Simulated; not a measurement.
**Cu started in the widest void in diamond Si, 65 atoms, charge +1**

Aim: the barrier for an atom's jump, from a relaxed start and a climbing-image band; single points by other levels frame it (PBEsol and HSE06).

All numbers are computed with an electronic-structure code (PAW, plane waves).

## (1) The starting cell

65 atoms (64 Si, 1 Cu); a = 10.866 Å, b = 10.866 Å, c = 10.866 Å, α = 90.00°, β = 90.00°, γ = 90.00°. All atoms were shaken off their sites by about 0.02 Å along each axis; atoms next to an added one may be pushed further to make room. Defect site 1: (0.375, 0.375, 0.375).

The runs, in order: (2) PBEsol relaxation at the single k point (¼, ¼, ¼), on 1 × NVIDIA H100 80GB HBM3 with 4 threads of AMD EPYC 7R13; (3) HSE06 single point at the single k point (¼, ¼, ¼), on 1 × NVIDIA H100 80GB HBM3 with 4 threads of AMD EPYC 7R13; (4) PBEsol band at the single k point (¼, ¼, ¼), on 1 × NVIDIA H100 80GB HBM3 with 4 threads of AMD EPYC 7R13; (5) HSE06 single point at the single k point (¼, ¼, ¼), on 1 × NVIDIA H100 80GB HBM3 with 4 threads of AMD EPYC 7R13.

## (2) PBEsol relaxation in the fixed cell

in.yaml

```yaml
crystal:
  lattice:
    - [10.865579, 0.000000, 0.000000]
    - [0.000000, 10.865579, 0.000000]
    - [0.000000, 0.000000, 10.865579]
  atoms:
    - { symbol: Si, position: [0.000940, 0.998715, 0.999738] }
    - { symbol: Si, position: [0.998533, 0.002050, 0.501268] }
    - { symbol: Si, position: [0.002064, 0.499757, 0.996023] }
    - { symbol: Si, position: [0.998752, 0.500815, 0.498323] }
    - { symbol: Si, position: [0.498211, 0.998719, 0.001582] }
    - { symbol: Si, position: [0.496320, 0.000450, 0.497172] }
    - { symbol: Si, position: [0.499996, 0.500708, 0.999946] }
    - { symbol: Si, position: [0.499382, 0.499449, 0.501890] }
    - { symbol: Si, position: [0.127057, 0.123462, 0.123588] }
    - { symbol: Si, position: [0.126302, 0.123450, 0.625076] }
    - { symbol: Si, position: [0.124061, 0.626020, 0.121139] }
    - { symbol: Si, position: [0.124396, 0.626293, 0.625059] }
    - { symbol: Si, position: [0.628486, 0.122486, 0.126012] }
    - { symbol: Si, position: [0.625479, 0.126287, 0.625857] }
    - { symbol: Si, position: [0.626273, 0.624106, 0.124158] }
    - { symbol: Si, position: [0.623028, 0.625303, 0.624569] }
    - { symbol: Si, position: [0.252719, 0.247686, 0.003831] }
    - { symbol: Si, position: [0.252212, 0.252053, 0.498952] }
    - { symbol: Si, position: [0.251822, 0.749134, 0.002441] }
    - { symbol: Si, position: [0.251932, 0.747389, 0.498342] }
    - { symbol: Si, position: [0.750106, 0.250718, 0.999725] }
    - { symbol: Si, position: [0.753504, 0.249689, 0.500149] }
    - { symbol: Si, position: [0.753298, 0.749436, 0.001473] }
    - { symbol: Si, position: [0.748902, 0.748674, 0.500331] }
    - { symbol: Si, position: [0.380000, 0.375554, 0.122930] }
    - { symbol: Si, position: [0.379485, 0.374726, 0.622934] }
    - { symbol: Si, position: [0.375209, 0.873863, 0.123513] }
    - { symbol: Si, position: [0.373498, 0.874047, 0.623398] }
    - { symbol: Si, position: [0.877737, 0.376765, 0.124021] }
    - { symbol: Si, position: [0.876606, 0.372979, 0.623766] }
    - { symbol: Si, position: [0.873335, 0.879567, 0.127493] }
    - { symbol: Si, position: [0.875346, 0.876998, 0.625541] }
    - { symbol: Si, position: [0.248861, 0.001341, 0.248299] }
    - { symbol: Si, position: [0.247490, 0.999408, 0.752185] }
    - { symbol: Si, position: [0.251184, 0.499590, 0.252653] }
    - { symbol: Si, position: [0.250575, 0.499777, 0.751128] }
    - { symbol: Si, position: [0.748793, 0.997337, 0.249291] }
    - { symbol: Si, position: [0.747797, 0.998964, 0.749012] }
    - { symbol: Si, position: [0.748961, 0.499131, 0.251169] }
    - { symbol: Si, position: [0.752399, 0.498234, 0.748535] }
    - { symbol: Si, position: [0.373818, 0.126081, 0.375536] }
    - { symbol: Si, position: [0.376782, 0.126047, 0.876538] }
    - { symbol: Si, position: [0.376457, 0.624051, 0.377060] }
    - { symbol: Si, position: [0.374565, 0.624979, 0.874786] }
    - { symbol: Si, position: [0.872293, 0.118854, 0.375188] }
    - { symbol: Si, position: [0.874281, 0.125606, 0.876670] }
    - { symbol: Si, position: [0.873790, 0.622446, 0.370588] }
    - { symbol: Si, position: [0.874726, 0.624738, 0.875138] }
    - { symbol: Si, position: [0.003765, 0.251023, 0.251840] }
    - { symbol: Si, position: [0.003191, 0.252864, 0.753580] }
    - { symbol: Si, position: [0.000852, 0.751628, 0.250096] }
    - { symbol: Si, position: [0.001804, 0.750920, 0.753077] }
    - { symbol: Si, position: [0.501683, 0.249854, 0.251845] }
    - { symbol: Si, position: [0.499864, 0.248901, 0.751023] }
    - { symbol: Si, position: [0.502670, 0.750210, 0.249899] }
    - { symbol: Si, position: [0.500631, 0.747023, 0.750334] }
    - { symbol: Si, position: [0.124369, 0.374955, 0.375150] }
    - { symbol: Si, position: [0.125244, 0.374189, 0.875867] }
    - { symbol: Si, position: [0.118790, 0.875411, 0.372852] }
    - { symbol: Si, position: [0.123378, 0.874225, 0.873688] }
    - { symbol: Si, position: [0.623758, 0.375222, 0.375872] }
    - { symbol: Si, position: [0.623476, 0.373199, 0.874266] }
    - { symbol: Si, position: [0.627490, 0.876358, 0.376667] }
    - { symbol: Si, position: [0.622570, 0.876329, 0.877400] }
    - { symbol: Cu, position: [0.374772, 0.376822, 0.372967] }
  symmetry: { detect: false }
kpoints:
  mp_grid: { grid: [1, 1, 1], shift: [0.25, 0.25, 0.25] }
hamiltonian:
  xc: pbesol
total_charge: 1
scf:
  occupations: { method: fermi_dirac, width: 0.01 }
relax:
  f_tol: 0.03
  max_steps: 80
  escape_saddle: false
  adjacent_minimum: "off"
output:
  forces: true
  eigenvalues: true
  populations: true
  charged_corrections: { epsilon: 11.7 }
```

On the command line:

```console
$ dft run in.yaml --threads 4 --pin off --max-ram 61750MiB --runs-dir r --events-out ev --progress --plain --backend cuda --devices 0, --max-vram 37GiB
```

What it wrote:

```text
Pseudopotentials: kind: paw
Functional definition: PBEsol
  exchange = pbesol_x
  correlation = pbesol_c
Crystal: 65 atoms, lattice volume = 1282.799 Å³
Basis set: ecut = 420 eV, 25173 PW (Γ), exchange–correlation on 150×150×150 points (8 copies of the dense FFT grid, shifted against one another)
Bands: 202, of which v1, the nominal top of the filled ones, is band 137 counted from 1 (136 counted from 0)
Symmetry: 1 space group operations
k-points: 1
Non-local potential: Si, projectors of the file, l = 0: 2, l = 1: 2, l = 2: 2
Non-local potential: Cu, projectors of the file, l = 0: 3, l = 1: 2, l = 2: 3, l = 3: 1
PAW form: soft (Blöchl's): semilocal exchange-correlation on the pseudo side does not see the compensation charge
PAW frozen core: Si, regenerated for the run's functional, and the local potential with it (the file was generated under x = pbe(κ = 0.804, μ = 0.2195149727645171), c = pbe(β = 0.06672455060314922))
PAW frozen core: Cu, regenerated for the run's functional, and the local potential with it (the file was generated under x = pbe(κ = 0.804, μ = 0.2195149727645171), c = pbe(β = 0.06672455060314922))
PAW one-centre angular grid: Si, 110 points (default); XC on 64 Gauss nodes
PAW one-centre angular grid: Cu, 590 points (default); XC on 64 Gauss nodes
Initial density: superposition of atomic densities (neutral atoms scaled as one to the charged cell's electrons: chi_scale 0, normalization atom), corrected by the library's trained network
Initial wavefunctions: pseudopotential atomic-orbital guess
Functional: x = pbesol(κ = 0.804, μ = 0.12345679012345678), c = pbesol(β = 0.046)
SCF iter   1: F=—  HF=-46369.213122 eV  |F-HF|=—  |Δ(HF+E_count)|=         —  Δρ=1.06e-2  dr2=1.69e0  ethr=1.77e-3  ⟨swp⟩=6.0  Hψ=922  notcnv=0  defer=44
preconditioner: auto → Resta (q_TF=auto, 2.109 Å⁻¹)  ε∞=5.7  [insulator: Δε(μ)=0.634 eV  Ē_g=7.812 eV  σ=0.010 eV  W_gap=1.00  n_scr=202 (ndim 8)  ℏωp=16.9 eV  f_vac=0.000  D(μ)=0.00/eV (n_scr^D=0)  ε∞_Penn≈5.7]
SCF iter   2: F=—  HF=-46369.190110 eV  |F-HF|=—  |Δ(HF+E_count)|=   2.30e-2  Δρ=1.23e-2  dr2=1.21e0  ethr=6.17e-4  ⟨swp⟩=3.0  Hψ=384  notcnv=0  defer=58
SCF iter   3: F=—  HF=-46368.949656 eV  |F-HF|=—  |Δ(HF+E_count)|=   2.40e-1  Δρ=2.10e-3  dr2=8.15e-2  ethr=4.42e-4  ⟨swp⟩=2.0  Hψ=288  notcnv=0  defer=58
SCF iter   4: F=—  HF=-46368.945106 eV  |F-HF|=—  |Δ(HF+E_count)|=   4.55e-3  Δρ=2.13e-3  dr2=5.02e-2  ethr=2.97e-5  ⟨swp⟩=3.0  Hψ=396  notcnv=0  defer=58
SCF iter   5: F=—  HF=-46368.943284 eV  |F-HF|=—  |Δ(HF+E_count)|=   1.82e-3  Δρ=1.45e-3  dr2=2.64e-2  ethr=1.83e-5  ⟨swp⟩=3.0  Hψ=294  notcnv=0  defer=58
SCF iter   6: F=—  HF=-46368.940986 eV  |F-HF|=—  |Δ(HF+E_count)|=   2.30e-3  Δρ=1.01e-3  dr2=1.25e-2  ethr=9.62e-6  ⟨swp⟩=1.0  Hψ=144  notcnv=0  defer=58
SCF iter   7: F=—  HF=-46368.940279 eV  |F-HF|=—  |Δ(HF+E_count)|=   7.06e-4  Δρ=3.34e-4  dr2=1.36e-3  ethr=4.56e-6  ⟨swp⟩=2.0  Hψ=273  notcnv=0  defer=58
SCF iter   8: F=—  HF=-46368.940095 eV  |F-HF|=—  |Δ(HF+E_count)|=   1.85e-4  Δρ=5.27e-5  dr2=3.37e-5  ethr=4.98e-7  ⟨swp⟩=2.0  Hψ=218  notcnv=0  defer=58
SCF iter   9: F=-46368.940092 eV  HF=-46368.940092 eV  |F-HF|=2.36e-7  |Δ(HF+E_count)|=   2.76e-6  Δρ=4.44e-6  dr2=3.10e-7  ethr=8.21e-9  ⟨swp⟩=16.0  Hψ=1253  notcnv=0
SCF 1 converged in 9 iterations: F = -46368.940092 eV  dr2 = 3.10e-7
relax step   1: F+E_penalty+E_count = -46368.94009163 eV  Δ(F+E_penalty+E_count) = +0.000e0 eV  max|allowed force component| = 1.245e0 eV/Å  Δτ_max = 0.0000 Å  (9 SCF iters, dr2 threshold 2.25e-5 eV, accepted)
[... 12 lines left out ...]
relax step   2: F+E_penalty+E_count = -46369.62819258 eV  Δ(F+E_penalty+E_count) = -6.881e-1 eV  max|allowed force component| = 4.395e-1 eV/Å  Δτ_max = 0.0696 Å  (6 SCF iters, dr2 threshold 9.69e-5 eV, accepted)
[... 4 lines left out ...]
relax step   3: F+E_penalty+E_count = -46369.68479442 eV  Δ(F+E_penalty+E_count) = -5.660e-2 eV  max|allowed force component| = 7.911e-2 eV/Å  Δτ_max = 0.1505 Å  (6 SCF iters, dr2 threshold 1.21e-5 eV, accepted)
[... 9 lines left out ...]
relax step   4: F+E_penalty+E_count = -46369.69163217 eV  Δ(F+E_penalty+E_count) = -6.838e-3 eV  max|allowed force component| = 3.965e-2 eV/Å  Δτ_max = 0.0878 Å  (7 SCF iters, accepted)
[... 8 lines left out ...]
relax step   5: F+E_penalty+E_count = -46369.69440079 eV  Δ(F+E_penalty+E_count) = -2.769e-3 eV  max|allowed force component| = 2.149e-2 eV/Å  Δτ_max = 0.0234 Å  (6 SCF iters, accepted)
SCF converged after 6 iterations
Free energy (F): -46369.694401 eV
Harris-Foulkes:  -46369.694401 eV  (|F-HF|=9.02e-10)
Internal energy: -46369.694401 eV  (E = F + TS)
E sigma→0 (E₀):  -46369.694401 eV
Fermi energy:    6.478243 eV
--- Per-component energies (eV) ---
  E_band       = -252.342315
  E_kinetic    = 2871.978836
  E_local      = -9960.840394  (includes V_loc(G=0)·N_el)
  E_nonlocal   = 2060.832349
  E_hartree    = 4246.823597
  E_xc         = -3580.390272
  E_vxc        = -3102.186462  (∫ρ·V_xc dr)
  E_paw        = -33563.149725  (= ΣΔE_a)
  E_vpaw       = -615.776749  (= ΣTr[D̂ρ^β])
  E_aug_tail   = 0.000636  (compensation charges beyond the density's cutoff)
  E_ewald      = -8447.175512
  E_core_change = 2.226084  (= ΣΔE_core)
  E_smearing   = -0.000000  (= −TS)
  E_closure    = -0.000000  (closes the sum)
  E_deformation_potential = 12.763470  (in the stress; not in F)
  Σ components = -46369.694401   (vs F -46369.694401, Δ=0.00e0)
--- Forces (eV/Å), atoms counted from 1 ---
  atom   1  Si     0.00608996    -0.00247158     0.00788028
  atom   2  Si     0.00332740     0.00084759     0.01044488
  atom   3  Si     0.00320143    -0.00362723     0.00271287
  atom   4  Si    -0.00344947     0.00434456     0.00901666
  atom   5  Si     0.00828801    -0.00191635     0.00318396
  atom   6  Si     0.00857667    -0.00900558     0.01005256
  atom   7  Si     0.00782170     0.00209129    -0.00279910
  atom   8  Si     0.00652931     0.00157864     0.00620215
  atom   9  Si    -0.00815606    -0.00801756    -0.01156641
  atom  10  Si    -0.00177127    -0.00481375    -0.00148434
  atom  11  Si    -0.01306904     0.00993379    -0.01246127
  atom  12  Si    -0.00663659     0.00072793    -0.00205663
  atom  13  Si     0.00144538    -0.00549206    -0.00327914
  atom  14  Si    -0.00943904     0.00534158    -0.00865979
  atom  15  Si    -0.00102900     0.00167304    -0.00542272
  atom  16  Si    -0.00856526    -0.00383856    -0.00620792
  atom  17  Si     0.00168125     0.00176159     0.00184277
  atom  18  Si     0.00163827     0.00272415     0.00019395
  atom  19  Si     0.01519987    -0.00300781     0.00120810
  atom  20  Si     0.00793996    -0.00241668     0.01225153
  atom  21  Si     0.00056378     0.00186312     0.00049759
  atom  22  Si     0.00543750    -0.00135707     0.01053750
  atom  23  Si     0.01223020     0.00103533     0.00932934
  atom  24  Si     0.00549453     0.00542877     0.01692955
  atom  25  Si    -0.00469338     0.00190296    -0.00014600
  atom  26  Si    -0.00330032    -0.00444746    -0.00286637
  atom  27  Si    -0.01212187     0.00214901    -0.00512623
  atom  28  Si    -0.01353078     0.00600944    -0.00385112
  atom  29  Si     0.00180524    -0.00731700    -0.00107099
  atom  30  Si    -0.00043834    -0.00338767    -0.00098032
  atom  31  Si    -0.00308073    -0.00156835    -0.02148734
  atom  32  Si    -0.00628614     0.00275626    -0.01279985
  atom  33  Si     0.00122058     0.00084243     0.00487041
  atom  34  Si     0.00534543    -0.00654269     0.00719925
  atom  35  Si     0.00030601    -0.00144100     0.00173105
  atom  36  Si     0.00559987     0.00606061    -0.00033025
  atom  37  Si     0.00710824    -0.00615978     0.00777480
  atom  38  Si     0.00974915     0.00257874     0.00908729
  atom  39  Si    -0.00146826     0.00699839     0.00636425
  atom  40  Si     0.00758197     0.00950759     0.00662755
  atom  41  Si    -0.00324913    -0.00102098    -0.00414143
  atom  42  Si    -0.01360321    -0.00032700    -0.00059787
  atom  43  Si    -0.01049629     0.00292911    -0.00947122
  atom  44  Si    -0.00759076     0.00095536     0.00090988
  atom  45  Si    -0.00001921    -0.00096934    -0.01389642
  atom  46  Si    -0.00667853    -0.00402539    -0.00848042
  atom  47  Si     0.00270695    -0.00149502    -0.00822417
  atom  48  Si    -0.00489889     0.00124628    -0.00436441
  atom  49  Si     0.00054935     0.00216721     0.00360201
  atom  50  Si    -0.00125201     0.00416404     0.00197905
  atom  51  Si    -0.00101891    -0.00023940     0.01781849
  atom  52  Si     0.00969052     0.00162033     0.01119418
  atom  53  Si    -0.00267631     0.00405363     0.00578412
  atom  54  Si     0.00824643    -0.00283455     0.00611564
  atom  55  Si     0.01161463    -0.00289832     0.00718588
  atom  56  Si     0.01843894     0.00423694     0.00548329
  atom  57  Si     0.00421338     0.00099847    -0.00636890
  atom  58  Si    -0.00175604    -0.00728430    -0.00045821
  atom  59  Si    -0.00365349    -0.00029328    -0.01345789
  atom  60  Si    -0.01861212    -0.00260521    -0.00592576
  atom  61  Si    -0.00012627    -0.00641877    -0.00438141
  atom  62  Si    -0.00135649    -0.00192164     0.00021988
  atom  63  Si    -0.00206251     0.00686591    -0.01351999
  atom  64  Si    -0.01183779     0.00405081    -0.00693894
  atom  65  Cu    -0.00171251    -0.00228260    -0.00340180
  max |Σ_I F_I| component: 6.07e-6 eV/Å
--- Charged-cell corrections in eV (Makov–Payne, q = +1.000 e, ε = 11.700) ---
  F (periodic)     = -46369.694401  (uncorrected; the corrections below are reported, never added to it)
  E_corr1          = +0.160690  (monopole, q²α_M/2εL)
  F Makov-Payne    = -46369.533711  (F + E_corr1; no measured alignment; for a localised charge, not one spread in a band: unchecked)
--- Band table (eV) ---
  k-point 0: bands = [... 125 lower levels ..., "5.0420", "5.0437", "5.1321", "5.1489", "5.1489", "5.3120", "5.3133", "5.5783", "5.6337", "5.6354", "6.0641", "6.0671", "6.8838", "7.1416", "7.1418", "7.4627", "7.6263", "7.6272", "7.8350", "7.9529", "8.0641", "8.0643", "8.0986", "8.2300", ... 53 higher levels ...]
--- Relaxed structure (5 steps of the walk, 5 accepted, 0 SCFs on fresh bases) ---
  F+E_penalty+E_count = -46369.69440079 eV   max|allowed force component| = 2.149e-2 eV/Å
  atoms:
    - { symbol: Si, position: [-0.00032708143343556013, 0.999201015254845, 0.9994693741011268] }
    - { symbol: Si, position: [0.9994965551141156, -0.0008588545412511465, 0.49879089658516085] }
[... 5 atoms left out ...]
    - { symbol: Si, position: [0.5059891814900577, 0.505673998617919, 0.5058112923242842] }
[... 9 atoms left out ...]
    - { symbol: Si, position: [0.24647258639700495, 0.2460819747162512, 0.502658359483492] }
[... 7 atoms left out ...]
    - { symbol: Si, position: [0.3758458206344907, 0.3755396121672054, 0.6258805408496761] }
[... 8 atoms left out ...]
    - { symbol: Si, position: [0.246922426944339, 0.5020254270375025, 0.2466949236400919] }
[... 5 atoms left out ...]
    - { symbol: Si, position: [0.3748317698978189, 0.12338630802949724, 0.37456739831554836] }
[... 1 atom left out ...]
    - { symbol: Si, position: [0.37604710895452037, 0.6257093518597316, 0.37581420167566165] }
[... 9 atoms left out ...]
    - { symbol: Si, position: [0.5029437197065396, 0.2460875616530738, 0.24622883455508993] }
[... 7 atoms left out ...]
    - { symbol: Si, position: [0.626069935879247, 0.3755888714397038, 0.3756418372142865] }
[... 3 atoms left out ...]
    - { symbol: Cu, position: [0.3791292451842896, 0.37771412796425147, 0.37893452156103213] }
--- Löwdin populations: 65 sites ---
  site symbol       q [e]
     0     Si      3.9516
     1     Si      3.9496
     2     Si      3.9497
     3     Si      3.9506
     4     Si      3.9496
     5     Si      3.9505
     6     Si      3.9506
     7     Si      4.0350
     8     Si      3.9525
     9     Si      3.9265
    10     Si      3.9264
    11     Si      3.9524
    12     Si      3.9265
    13     Si      3.9524
    14     Si      3.9524
    15     Si      3.9265
    16     Si      3.9503
    17     Si      4.0393
    18     Si      3.9519
    19     Si      3.9501
    20     Si      3.9519
    21     Si      3.9501
    22     Si      3.9522
    23     Si      3.9497
    24     Si      3.9798
    25     Si      3.9881
    26     Si      3.9520
    27     Si      3.9528
    28     Si      3.9520
    29     Si      3.9528
    30     Si      3.9524
    31     Si      3.9522
    32     Si      3.9502
    33     Si      3.9520
    34     Si      4.0403
    35     Si      3.9500
    36     Si      3.9520
    37     Si      3.9522
    38     Si      3.9501
    39     Si      3.9499
    40     Si      3.9811
    41     Si      3.9520
    42     Si      3.9868
    43     Si      3.9528
    44     Si      3.9520
    45     Si      3.9524
    46     Si      3.9528
    47     Si      3.9522
    48     Si      3.9503
    49     Si      3.9519
    50     Si      3.9519
    51     Si      3.9522
    52     Si      4.0391
    53     Si      3.9501
    54     Si      3.9501
    55     Si      3.9497
    56     Si      3.9797
    57     Si      3.9520
    58     Si      3.9520
    59     Si      3.9524
    60     Si      3.9882
    61     Si      3.9528
    62     Si      3.9528
    63     Si      3.9522
    64     Cu     18.2406
  spilling = 0.008842 (of n_electrons = 274.000000)
```

Run time: 12 s. Hardware: 1 × NVIDIA H100 80GB HBM3 with 4 threads of AMD EPYC 7R13, shared host; peak host memory 1.4 GiB.

Recorded steps of the relaxation:

| accepted step | energy change (eV) | largest force component (eV/Å) | SCF cycles |
| --- | --- | --- | --- |
| 1 | 0.000 | 1.245 | 9 |
| 2 | -0.688 | 0.440 | 6 |
| 3 | -0.745 | 0.079 | 6 |
| 4 | -0.752 | 0.040 | 7 |
| 5 | -0.754 | 0.021 | 6 |

Largest shifts, less the median shift:

| atom | shift (Å) | dx | dy | dz |
| --- | --- | --- | --- | --- |
| Si16 | 0.114 | 0.082 | 0.049 | 0.063 |
| Si8 | 0.102 | 0.069 | 0.064 | 0.040 |
| Si18 | 0.102 | -0.065 | -0.069 | 0.038 |
| Si35 | 0.086 | -0.049 | 0.022 | -0.067 |
| Si53 | 0.078 | 0.011 | -0.045 | -0.063 |
| Cu65 | 0.077 | 0.045 | 0.006 | 0.063 |
| Si59 | 0.075 | 0.071 | -0.014 | 0.021 |
| Si45 | 0.069 | 0.024 | 0.065 | -0.004 |

The shell about the placed atom Cu65 (Å):

| atom | before (Å) | after (Å) | own shift (Å) |
| --- | --- | --- | --- |
| Si8 | 2.360 | 2.394 | 0.107 |
| Si18 | 2.342 | 2.435 | 0.099 |
| Si53 | 2.353 | 2.436 | 0.075 |
| Si35 | 2.300 | 2.440 | 0.084 |
| Si61 | 2.706 | 2.683 | 0.026 |
| Si26 | 2.717 | 2.684 | 0.052 |
| Si43 | 2.687 | 2.695 | 0.023 |
| Si41 | 2.725 | 2.764 | 0.033 |

Top filled level 6.067 eV, lowest empty level 6.884 eV: 0.82 eV apart at the single k point (¼, ¼, ¼). This point lies off Γ, so the spacing can exceed the gap by much.

(Part 1 of 4 ends here.)
